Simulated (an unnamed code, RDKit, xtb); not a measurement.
# C4H10OSi2: which of the isomers drawn lies lowest?, part 2 of 2

Which of a sample of isomers of C4H10OSi2 is the most stable in the gas at 298.15 K, and what are its properties? The sample is small against all isomers, and the most stable one of this formula need not be in it.

xtb, the unnamed code and PySCF; isolated molecules. Earlier steps stand in the parts before.

### 10 c608b at MP2/def2-TZVPP

Input file input.yaml:

```yaml
crystal:
  periodic: [false, false, false]
  atoms:
    - {symbol: C, position_ang: [-0.969209, 2.925520, 1.441869]}
    - {symbol: C, position_ang: [-1.794238, 2.117122, 0.747734]}
    - {symbol: C, position_ang: [-1.529591, 1.482723, -0.587715]}
    - {symbol: C, position_ang: [-0.282746, 2.018278, -1.341302]}
    - {symbol: O, position_ang: [0.536013, -0.366596, -0.178807]}
    - {symbol: Si, position_ang: [1.259261, 1.071185, -0.722244]}
    - {symbol: Si, position_ang: [-1.152440, -0.391187, -0.290816]}
    - {symbol: H, position_ang: [0.015401, 3.235775, 1.058386]}
    - {symbol: H, position_ang: [-1.255502, 3.307259, 2.433255]}
    - {symbol: H, position_ang: [-2.764793, 1.849228, 1.204595]}
    - {symbol: H, position_ang: [-2.442987, 1.566736, -1.217526]}
    - {symbol: H, position_ang: [-0.379562, 1.795844, -2.425197]}
    - {symbol: H, position_ang: [-0.197687, 3.122347, -1.250381]}
    - {symbol: H, position_ang: [2.229070, 0.773883, -1.832429]}
    - {symbol: H, position_ang: [2.007960, 1.734326, 0.399638]}
    - {symbol: H, position_ang: [-1.760357, -0.927221, 0.972091]}
    - {symbol: H, position_ang: [-1.584872, -1.242254, -1.457099]}
basis:
  gaussian:
    orbitals: def2-TZVPP
magnetization:
  spin_polarized: false
correlation:
  method: mp2
  frozen_orbitals: {C: 1, Si: 5, O: 1, H: 0}
```

Started as:

```bash
$ dft run input.yaml --threads 4 --pin off --max-ram 7830MiB --events-out events.jsonl --progress --plain --runs-dir runs
```

Log:

```text
Warning: RAYON_NUM_THREADS=4 ignored (pool sized by the plan → 4); use --threads N
Functional definition: HF
  name "HF"
  exchange = exact_x
  correlation = 0
2210 factors; integrals over basis functions are off by at most 1.2e-3 eV
mean field evaluation 1: about -22039.8939 eV, gradient 5.0e1 eV
mean field evaluation 2: about -22040.3384 eV, gradient 5.0e1 eV
mean field evaluation 4: about -22046.6219 eV, gradient 6.2e0 eV
mean field evaluation 8: about -22046.7479 eV, gradient 3.5e-1 eV
mean field evaluation 16: about -22046.7486 eV, gradient 1.1e-6 eV
mean field -22046.74859625 eV, -810.2030670892 hartree, gradient 1.1e-6 eV, S^2 0.000000; 0 other end points of the search recorded, 0 dependent functions left out
15 core orbitals not correlated: weight in the atoms' cores, before any rotation towards them, 1.000 or more for the frozen orbitals, at most 0.000 for the correlated occupied ones
reference -22046.74859625 eV, -810.2030670892 hartree; 20, 20 occupied and 344, 344 virtual orbitals, 2210 factors
second order -31.14900591 eV of doubles, -0.00000000 eV of singles
Total energy: -22077.89760216 eV, -811.3477719430 hartree
```

It took 16 s on 4 threads of Arm Neoverse V2, shared host; peak memory 1.6 GiB.

### 11 c369b at CCSD(T)/def2-SVP

Input file input.yaml:

```yaml
crystal:
  periodic: [false, false, false]
  atoms:
    - {symbol: C, position_ang: [-1.444494, 0.942388, -0.460579]}
    - {symbol: C, position_ang: [-1.388843, 2.434167, -0.751336]}
    - {symbol: C, position_ang: [-1.626928, 2.798779, 0.532541]}
    - {symbol: C, position_ang: [-1.773400, 1.373077, 1.023100]}
    - {symbol: O, position_ang: [1.375589, 0.793893, 0.248084]}
    - {symbol: Si, position_ang: [2.047990, 2.308551, 0.489256]}
    - {symbol: Si, position_ang: [0.198628, 0.025769, -0.668436]}
    - {symbol: H, position_ang: [1.876558, 3.182890, -0.725067]}
    - {symbol: H, position_ang: [1.415240, 2.979349, 1.676764]}
    - {symbol: H, position_ang: [3.515302, 2.126306, 0.760821]}
    - {symbol: H, position_ang: [0.098288, -1.388292, -0.169620]}
    - {symbol: H, position_ang: [0.599651, 0.016812, -2.121985]}
    - {symbol: H, position_ang: [-2.258889, 0.381241, -0.973432]}
    - {symbol: H, position_ang: [-1.195785, 2.994793, -1.680062]}
    - {symbol: H, position_ang: [-1.685556, 3.769165, 1.049587]}
    - {symbol: H, position_ang: [-2.792501, 1.082956, 1.355387]}
    - {symbol: H, position_ang: [-1.045976, 1.044758, 1.797239]}
basis:
  gaussian:
    orbitals: def2-SVP
magnetization:
  spin_polarized: false
  initial_magnetization: 0
correlation:
  method: ccsd_t
  frozen_orbitals: {C: 1, Si: 5, O: 1, H: 0}
```

Started as:

```bash
$ dft run input.yaml --threads 4 --pin off --max-ram 7830MiB --events-out events.jsonl --progress --plain --runs-dir runs
```

Log, cut to the lines that bear on the results:

```text
Warning: RAYON_NUM_THREADS=4 ignored (pool sized by the plan → 4); use --threads N
[... 2 set-up lines as earlier in the session ...]
[...]
1560 factors; integrals over basis functions are off by at most 1.4e-3 eV
[...]
mean field -22032.70915256 eV, -809.6871270499 hartree, gradient 2.7e-6 eV, S^2 0.000000; 0 other end points of the search recorded, 0 dependent functions left out; unrestricted orbitals would lower it
15 core orbitals not correlated: weight in the atoms' cores, before any rotation towards them, 1.000 or more for the frozen orbitals, at most 0.000 for the correlated occupied ones
reference -22032.70915256 eV, -809.6871270499 hartree; 20, 20 occupied and 121, 121 virtual orbitals, 1560 factors
second order -25.08797740 eV of doubles, -0.00000000 eV of singles
cycle   1  -26.19447193 eV  change    -1.1e0 eV  update   1.2e-1
[...]
cycle   8  -27.14359618 eV  change    5.3e-6 eV  update   4.0e-5
perturbative correction -0.89424266 eV, -0.0328628116 hartree
Total energy: -22060.74699140 eV, -810.7174986225 hartree
```

Run time: 32 s. Hardware: 4 threads of Arm Neoverse V2, shared host; peak memory 1.4 GiB.

For c369b the log finds that unrestricted Hartree-Fock orbitals lie lower, a sign to watch the closed-shell reference there.

### 12 Free energies and the winner

Energies in kcal/mol from c608b; G adds the thermal terms to the CCSD(T)/def2-SVP + MP2/def2-TZVPP - MP2/def2-SVP energy. The columns left of the relaxed level are at the tight-binding geometries.

```csv
label,SMILES,spin,r2SCAN-D4/def2-SVP,PBE-D3(BJ)/def2-SVP,HF/def2-SVP,MP2/def2-SVP,CCSD(T)/def2-SVP + MP2/def2-TZVPP - MP2/def2-SVP,G,share at equilibrium,T1
c608b,C=C[C@H]1C[SiH2]O[SiH2]1,singlet,0.0,0.0,0.0,0.0,0.0,0.0,100.0 %,0.012
c369b,[SiH3]O[SiH2][C@@H]1C=CC1,singlet,27.6,26.5,24.0,25.8,27.8,23.6,< 0.1 %,0.011
c608bt,C=C[C@H]1C[SiH2]O[SiH2]1,triplet,97.2,62.5,43.9,68.9,68.8,65.3,< 0.1 %,0.013
```

Lowest found: c608b, `C=C[C@H]1C[SiH2]O[SiH2]1`, a singlet. Some bond lengths: C1–C2 1.348 Å, C2–C3 1.502 Å, C3–C4 1.552 Å, C4–Si6 1.913 Å, O5–Si6 1.699 Å, C3–Si7 1.934 Å, O5–Si7 1.692 Å, C1–H8 1.101 Å, C1–H9 1.100 Å, C2–H10 1.106 Å, C3–H11 1.113 Å, C4–H12 1.111 Å, C4–H13 1.111 Å, Si6–H14 1.504 Å, Si6–H15 1.503 Å, Si7–H16 1.501 Å. Some angles: C1–C2–C3 127.1°, C2–C3–C4 115.3°, C2–C3–Si7 107.9°, C4–C3–Si7 104.6°, C3–C4–Si6 108.6°, C4–Si6–O5 100.3°, Si6–O5–Si7 114.6°, C3–Si7–O5 101.0°, C1–C2–H10 118.0°, C3–C2–H10 114.8°.

```xyz
17

C    -0.9692    2.9255    1.4419
C    -1.7942    2.1171    0.7477
C    -1.5296    1.4827   -0.5877
C    -0.2827    2.0183   -1.3413
O     0.5360   -0.3666   -0.1788
Si    1.2593    1.0712   -0.7222
Si   -1.1524   -0.3912   -0.2908
H     0.0154    3.2358    1.0584
H    -1.2555    3.3073    2.4333
H    -2.7648    1.8492    1.2046
H    -2.4430    1.5667   -1.2175
H    -0.3796    1.7958   -2.4252
H    -0.1977    3.1223   -1.2504
H     2.2291    0.7739   -1.8324
H     2.0080    1.7343    0.3996
H    -1.7604   -0.9272    0.9721
H    -1.5849   -1.2423   -1.4571
```

### 13 Outcome

The summary covers parts 1 to 2.

| quantity | value |
| --- | --- |
| lowest structure found | C=C[C@H]1C[SiH2]O[SiH2]1, singlet |
| next finalist | [SiH3]O[SiH2][C@@H]1C=CC1, singlet, 23.6 kcal/mol higher in G |
| share at equilibrium, among the finalists | 100.0 % |
| funnel | 42 starts, 41 minima at GFN2-xTB, 6 screening runs, 3 relaxed, 3 ranked |

The lowest structure found is `C=C[C@H]1C[SiH2]O[SiH2]1`. The margin of 23.6 kcal/mol over the next finalist is beyond the usual error of the last level; it says nothing of structures that weren't ranked. r2SCAN-D4/def2-SVP, PBE-D3(BJ)/def2-SVP, HF/def2-SVP and MP2/def2-SVP already put its bonding pattern lowest among the structures in one piece. 2 minima inside the window were never screened. The search is not exhaustive (a finite list of starts, one conformer a finalist), so a lower isomer can't be ruled out. Only 14 drawn patterns were tried, so whole families of isomers are missing, and the result ranks this sample alone.
